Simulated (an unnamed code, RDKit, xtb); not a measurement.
# C4H11BSi: which of the isomers drawn lies lowest?, part 2 of 2

A sample of isomers of C4H11BSi is drawn. Aim: find which of them has the lowest free energy at 298.15 K, then its properties. The sample is small against all isomers, and the most stable one of this formula need not be in it.

xtb, the unnamed code and PySCF; isolated molecules. Earlier steps stand in the parts before.

### 9 The final energy

Each finalist gets a single point at CCSD(T)/def2-SVP + MP2/def2-TZVPP - MP2/def2-SVP.

c657a, CCSD(T)/def2-SVP:

Input file input.yaml:

```yaml
crystal:
  periodic: [false, false, false]
  atoms:
    - symbol: C
      position_ang: [-0.786078, -0.804051, 1.976108]
    - symbol: C
      position_ang: [-0.881805, -0.689894, 0.451506]
    - symbol: C
      position_ang: [0.484944, -0.587713, -0.278493]
    - symbol: C
      position_ang: [-1.062582, 0.681431, -2.014498]
    - symbol: B
      position_ang: [0.359383, 0.087462, -1.698535]
    - symbol: Si
      position_ang: [-1.851746, 0.783596, -0.290132]
    - symbol: H
      position_ang: [-1.777896, -0.910216, 2.446101]
    - symbol: H
      position_ang: [-0.307223, 0.087538, 2.416073]
    - symbol: H
      position_ang: [-0.184759, -1.679594, 2.278145]
    - symbol: H
      position_ang: [-1.400836, -1.590419, 0.067866]
    - symbol: H
      position_ang: [1.071317, -1.525065, -0.256532]
    - symbol: H
      position_ang: [1.136039, 0.140811, 0.261675]
    - symbol: H
      position_ang: [1.309075, 0.185231, -2.443757]
    - symbol: H
      position_ang: [-1.588129, -0.163154, -2.515239]
    - symbol: H
      position_ang: [-1.114416, 1.533919, -2.706921]
    - symbol: H
      position_ang: [-3.338754, 0.630256, -0.251356]
    - symbol: H
      position_ang: [-1.501946, 2.065353, 0.401070]
basis:
  gaussian:
    orbitals: def2-SVP
correlation:
  method: ccsd_t
  frozen_orbitals: {C: 1, B: 1, H: 0, Si: 5}
```

Launch:

```sh
$ dft run input.yaml --threads 4 --pin off --max-ram 7830MiB --events-out events.jsonl --progress --plain --runs-dir runs
```

Log, cut to the lines that bear on the results:

```text
Warning: RAYON_NUM_THREADS=4 ignored (pool sized by the plan → 4); use --threads N
Functional definition: HF
  name "HF"
[...]
1469 factors; integrals over basis functions are off by at most 1.2e-3 eV
[...]
mean field -12823.99010436 eV, -471.2729439226 hartree, gradient 1.6e-6 eV, S^2 0.000000; 0 other end points of the search recorded, 0 dependent functions left out
10 core orbitals not correlated: weight in the atoms' cores, before any rotation towards them, 1.000 or more for the frozen orbitals, at most 0.000 for the correlated occupied ones
reference -12823.99010436 eV, -471.2729439226 hartree; 17, 17 occupied and 116, 116 virtual orbitals, 1469 factors
second order -20.35094657 eV of doubles, -0.00000000 eV of singles
cycle   1  -21.79170192 eV  change    -1.4e0 eV  update   9.8e-2
[...]
cycle   9  -22.49176984 eV  change    9.7e-6 eV  update   2.0e-5
perturbative correction -0.72476117 eV, -0.0266344818 hartree
Total energy: -12847.20663538 eV, -472.1261357007 hartree
```

Run time: 16 s. Hardware: 4 threads of Arm Neoverse V2, shared host; peak memory 1.1 GiB.

### 10 c657a at MP2/def2-TZVPP

Input file input.yaml:

```yaml
crystal:
  periodic: [false, false, false]
  atoms:
    - {symbol: C, position_ang: [-0.786078, -0.804051, 1.976108]}
    - {symbol: C, position_ang: [-0.881805, -0.689894, 0.451506]}
    - {symbol: C, position_ang: [0.484944, -0.587713, -0.278493]}
    - {symbol: C, position_ang: [-1.062582, 0.681431, -2.014498]}
    - {symbol: B, position_ang: [0.359383, 0.087462, -1.698535]}
    - {symbol: Si, position_ang: [-1.851746, 0.783596, -0.290132]}
    - {symbol: H, position_ang: [-1.777896, -0.910216, 2.446101]}
    - {symbol: H, position_ang: [-0.307223, 0.087538, 2.416073]}
    - {symbol: H, position_ang: [-0.184759, -1.679594, 2.278145]}
    - {symbol: H, position_ang: [-1.400836, -1.590419, 0.067866]}
    - {symbol: H, position_ang: [1.071317, -1.525065, -0.256532]}
    - {symbol: H, position_ang: [1.136039, 0.140811, 0.261675]}
    - {symbol: H, position_ang: [1.309075, 0.185231, -2.443757]}
    - {symbol: H, position_ang: [-1.588129, -0.163154, -2.515239]}
    - {symbol: H, position_ang: [-1.114416, 1.533919, -2.706921]}
    - {symbol: H, position_ang: [-3.338754, 0.630256, -0.251356]}
    - {symbol: H, position_ang: [-1.501946, 2.065353, 0.401070]}
basis:
  gaussian:
    orbitals: def2-TZVPP
correlation:
  method: mp2
  frozen_orbitals: {C: 1, B: 1, H: 0, Si: 5}
```

Launch:

```sh
$ dft run input.yaml --threads 4 --pin off --max-ram 7830MiB --events-out events.jsonl --progress --plain --runs-dir runs
```

Log:

```text
Warning: RAYON_NUM_THREADS=4 ignored (pool sized by the plan → 4); use --threads N
[... 2 set-up lines as earlier in the session ...]
  exchange = exact_x
  correlation = 0
2022 factors; integrals over basis functions are off by at most 1.3e-3 eV
mean field evaluation 1: about -12826.3252 eV, gradient 4.3e1 eV
mean field evaluation 2: about -12826.5936 eV, gradient 4.3e1 eV
mean field evaluation 4: about -12831.9533 eV, gradient 5.0e0 eV
mean field evaluation 8: about -12832.0483 eV, gradient 2.7e-1 eV
mean field -12832.04866321 eV, -471.5690904978 hartree, gradient 4.8e-6 eV, S^2 0.000000; 0 other end points of the search recorded, 0 dependent functions left out
10 core orbitals not correlated: weight in the atoms' cores, before any rotation towards them, 1.000 or more for the frozen orbitals, at most 0.000 for the correlated occupied ones
reference -12832.04866321 eV, -471.5690904978 hartree; 17, 17 occupied and 324, 324 virtual orbitals, 2022 factors
second order -24.90750437 eV of doubles, -0.00000000 eV of singles
Total energy: -12856.95616758 eV, -472.4844244007 hartree
```

It took 6.3 s on 4 threads of Arm Neoverse V2, shared host; peak memory 1.3 GiB.

### 11 c852a at CCSD(T)/def2-SVP

Input file input.yaml:

```yaml
crystal:
  periodic: [false, false, false]
  atoms:
    - {symbol: C, position_ang: [-0.722829, -0.568445, 2.362755]}
    - {symbol: C, position_ang: [-0.129382, -1.168942, -0.287121]}
    - {symbol: C, position_ang: [-0.590076, -0.763000, -1.707330]}
    - {symbol: C, position_ang: [-0.572367, 0.777004, -1.855864]}
    - {symbol: B, position_ang: [-0.684434, -0.212762, 0.839539]}
    - {symbol: Si, position_ang: [-1.292953, 1.434175, -0.207144]}
    - {symbol: H, position_ang: [-1.764502, -0.901884, 2.557285]}
    - {symbol: H, position_ang: [-0.066551, -1.403805, 2.659640]}
    - {symbol: H, position_ang: [-0.560380, 0.287081, 3.037712]}
    - {symbol: H, position_ang: [-0.243482, -2.248870, -0.083450]}
    - {symbol: H, position_ang: [0.968487, -0.982286, -0.195920]}
    - {symbol: H, position_ang: [-1.621439, -1.129373, -1.862008]}
    - {symbol: H, position_ang: [0.021329, -1.249444, -2.487226]}
    - {symbol: H, position_ang: [0.469883, 1.134595, -1.945546]}
    - {symbol: H, position_ang: [-1.101418, 1.113230, -2.761399]}
    - {symbol: H, position_ang: [-0.785735, 2.786829, 0.185275]}
    - {symbol: H, position_ang: [-2.789405, 1.527448, -0.285366]}
basis:
  gaussian: {orbitals: def2-SVP}
total_charge: 0
correlation: {method: ccsd_t, frozen_orbitals: {C: 1, B: 1, H: 0, Si: 5}}
```

Launch:

```sh
$ dft run input.yaml --threads 4 --pin off --max-ram 7830MiB --events-out events.jsonl --progress --plain --runs-dir runs
```

Log, cut to the lines that bear on the results:

```text
Warning: RAYON_NUM_THREADS=4 ignored (pool sized by the plan → 4); use --threads N
[... 2 set-up lines as earlier in the session ...]
[...]
1471 factors; integrals over basis functions are off by at most 1.3e-3 eV
[...]
mean field -12823.76386354 eV, -471.2646297257 hartree, gradient 4.5e-6 eV, S^2 0.000000; 0 other end points of the search recorded, 0 dependent functions left out
10 core orbitals not correlated: weight in the atoms' cores, before any rotation towards them, 1.000 or more for the frozen orbitals, at most 0.000 for the correlated occupied ones
reference -12823.76386354 eV, -471.2646297257 hartree; 17, 17 occupied and 116, 116 virtual orbitals, 1471 factors
second order -20.33862229 eV of doubles, -0.00000000 eV of singles
cycle   1  -21.83711662 eV  change    -1.5e0 eV  update   9.9e-2
[...]
cycle   9  -22.54042447 eV  change    7.7e-6 eV  update   1.6e-5
perturbative correction -0.72472457 eV, -0.0266331367 hartree
Total energy: -12847.02901258 eV, -472.1196081833 hartree
```

It took 17 s on 4 threads of Arm Neoverse V2, shared host; peak memory 1.1 GiB.

### 12 Putting it together

Energies in kcal/mol from c657a; G adds the thermal terms to the CCSD(T)/def2-SVP + MP2/def2-TZVPP - MP2/def2-SVP energy. The columns left of the relaxed level are at the tight-binding geometries.

| label | SMILES | spin | GFN2-xTB | HF/STO-3G | r2SCAN-D4/def2-SVP | B3LYP/def2-SVP | HF/def2-SVP | MP2/def2-SVP | CCSD(T)/def2-SVP + MP2/def2-TZVPP - MP2/def2-SVP | G | share at equilibrium | T1 |
| --- | --- | --- | --- | --- | --- | --- | --- | --- | --- | --- | --- | --- |
| c657a | C[C@@H]1CBC[SiH2]1 | singlet | 0.0 | 0.0 | 0.0 | 0.0 | 0.0 | 0.0 | 0.0 | 0.0 | 100.0 % | 0.010 |
| c852a | CB1CCC[SiH2]1 | singlet | 6.3 | 4.5 | 3.7 | 3.0 | 5.2 | 5.5 | 5.2 | 5.9 | < 0.1 % | 0.010 |
| c333b | CB(C)[C@@H]1C[SiH2]1 | singlet | 25.3 | 38.8 | 9.0 | 10.3 | 15.9 | 11.5 | 10.0 | 8.4 | < 0.1 % | 0.010 |

Lowest found: c657a, `C[C@@H]1CBC[SiH2]1`, a singlet. Some bond lengths: C1–C2 1.532 Å, C2–C3 1.553 Å, C3–B5 1.577 Å, C4–B5 1.573 Å, C2–Si6 1.914 Å, C4–Si6 1.899 Å, C1–H7 1.103 Å, C1–H8 1.104 Å, C1–H9 1.104 Å, C2–H10 1.108 Å, C3–H11 1.106 Å, C3–H12 1.116 Å, B5–H13 1.211 Å, C4–H14 1.114 Å, C4–H15 1.099 Å, Si6–H16 1.495 Å. Some angles: C1–C2–C3 114.7°, C1–C2–Si6 118.3°, C3–C2–Si6 102.3°, C2–C3–B5 112.4°, C3–B5–C4 114.5°, B5–C4–Si6 102.3°, C2–Si6–C4 95.7°, C1–C2–H10 108.3°, C3–C2–H10 107.6°, Si6–C2–H10 104.7°.

```xyz
17

C    -0.7861   -0.8041    1.9761
C    -0.8818   -0.6899    0.4515
C     0.4849   -0.5877   -0.2785
C    -1.0626    0.6814   -2.0145
B     0.3594    0.0875   -1.6985
Si   -1.8517    0.7836   -0.2901
H    -1.7779   -0.9102    2.4461
H    -0.3072    0.0875    2.4161
H    -0.1848   -1.6796    2.2781
H    -1.4008   -1.5904    0.0679
H     1.0713   -1.5251   -0.2565
H     1.1360    0.1408    0.2617
H     1.3091    0.1852   -2.4438
H    -1.5881   -0.1632   -2.5152
H    -1.1144    1.5339   -2.7069
H    -3.3388    0.6303   -0.2514
H    -1.5019    2.0654    0.4011
```

### 13 What came out

The summary covers parts 1 to 2.

```
                                 quantity                                                                     value
                   lowest structure found                                               C[C@@H]1CBC[SiH2]1, singlet
                            next finalist                          CB1CCC[SiH2]1, singlet, 5.9 kcal/mol higher in G
share at equilibrium, among the finalists                                                                   100.0 %
                                   funnel  47 starts, 39 minima at GFN2-xTB, 18 screening runs, 3 relaxed, 3 ranked
```

In words: The lowest structure found is `C[C@@H]1CBC[SiH2]1`. Among the finalists first place is clear (5.9 kcal/mol); structures outside the list aren't covered. GFN2-xTB, HF/STO-3G, r2SCAN-D4/def2-SVP, B3LYP/def2-SVP, HF/def2-SVP and MP2/def2-SVP already put its bonding pattern lowest among the structures in one piece. 19 minima inside the window were never screened. Lowest found is not proven lowest: the search is finite, and each finalist counts with one conformer. Only 14 drawn patterns were tried, so whole families of isomers are missing, and the result ranks this sample alone. The lowest isomer need not be the one that is made and kept in a bottle, which depends on barriers.
